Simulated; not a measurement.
Consider vertical energies of changing the electron count of BGeH₅OSi, SMILES [GeH3][SiH]1BO1 (the Python package of the program (0.2.0)).

Script `bgeh5osi.py`:
```python
# -*- coding: utf-8 -*-
"""Vertical ionisation energy and electron affinity of BGeH5OSi."""

from dataclasses import dataclass
import logging
import sys

import dft as az

logging.basicConfig(stream=sys.stdout, format="[%(levelname)s] %(message)s")
log = logging.getLogger("calc")
log.setLevel(logging.INFO)


@dataclass(frozen=True)
class Options:
    basis_set: str = "def2-SVPD"
    functional: str = "r2SCAN"


settings = Options()


def single_point(molecule, charge=0, unpaired=0):
    calc = molecule.calculation().basis(gaussian=settings.basis_set).functional(settings.functional)
    if charge:
        calc = calc.charge(charge)
    if unpaired:
        calc = calc.spin("collinear", total=unpaired)
    return calc.run().report["free_energy_ev"]

geometry_ang = [
    ("Ge", (-0.4235, 1.4755, 0.0177)),
    ("Si", (0.6525, -0.4588, -0.4082)),
    ("B", (0.0667, -1.9931, 0.7192)),
    ("O", (-0.3775, -1.6852, -0.5969)),
    ("H", (-1.4788, 1.7788, -1.1581)),
    ("H", (-1.2351, 1.4193, 1.3487)),
    ("H", (0.5709, 2.6905, 0.089)),
    ("H", (1.6633, -0.529, -1.5167)),
    ("H", (0.65, -2.7443, 1.4882)),
]
bgeh5osi = az.Crystal.molecule()
for symbol, xyz in geometry_ang:
    bgeh5osi = bgeh5osi.atom(symbol, xyz)

# delta-SCF style differences, no relaxation
parent = single_point(bgeh5osi, 0, 0)
cation = single_point(bgeh5osi, 1, 1)
log.info(f"E(N)   = {parent:.5f} eV")
log.info(f"E(N-1) = {cation:.5f} eV  (1 unpaired)")
log.info(f"vertical ionisation energy {cation - parent:.3f} eV")
anion = single_point(bgeh5osi, -1, 1)
log.info(f"E(N+1) = {anion:.5f} eV  (1 unpaired)")
log.info(f"vertical electron affinity {parent - anion:.3f} eV" + ("" if anion < parent else " (unbound in this basis)"))
log.info(f"fundamental gap IP - EA = {cation + anion - 2 * parent:.3f} eV")
```

What does it cost to change the electron count at this fixed geometry?

At this unrelaxed geometry removing an electron costs 8.07 eV and adding one releases 0.70 eV.

What the script printed:

```console
$ python bgeh5osi.py
[INFO] E(N)   = -67185.44701 eV
[INFO] E(N-1) = -67177.38179 eV  (1 unpaired)
[INFO] vertical ionisation energy 8.065 eV
[INFO] E(N+1) = -67186.15201 eV  (1 unpaired)
[INFO] vertical electron affinity 0.705 eV
[INFO] fundamental gap IP - EA = 7.360 eV
```

Total energies depend on the basis set; only differences at equal settings carry meaning. The geometry is a force-field or estimated start, not a minimum of this method, and the basis set is short of its limit. All parts are taken at fixed geometry, without zero-point energy. At an unrelaxed start these energies can be a whole eV from those at the minimum, and a small affinity can change sign. Wall time of the script: 26 s on 1 thread of INTEL(R) XEON(R) PLATINUM 8581C CPU @ 2.30GHz (Emerald Rapids) (shared host), peak memory 0.37 GiB.
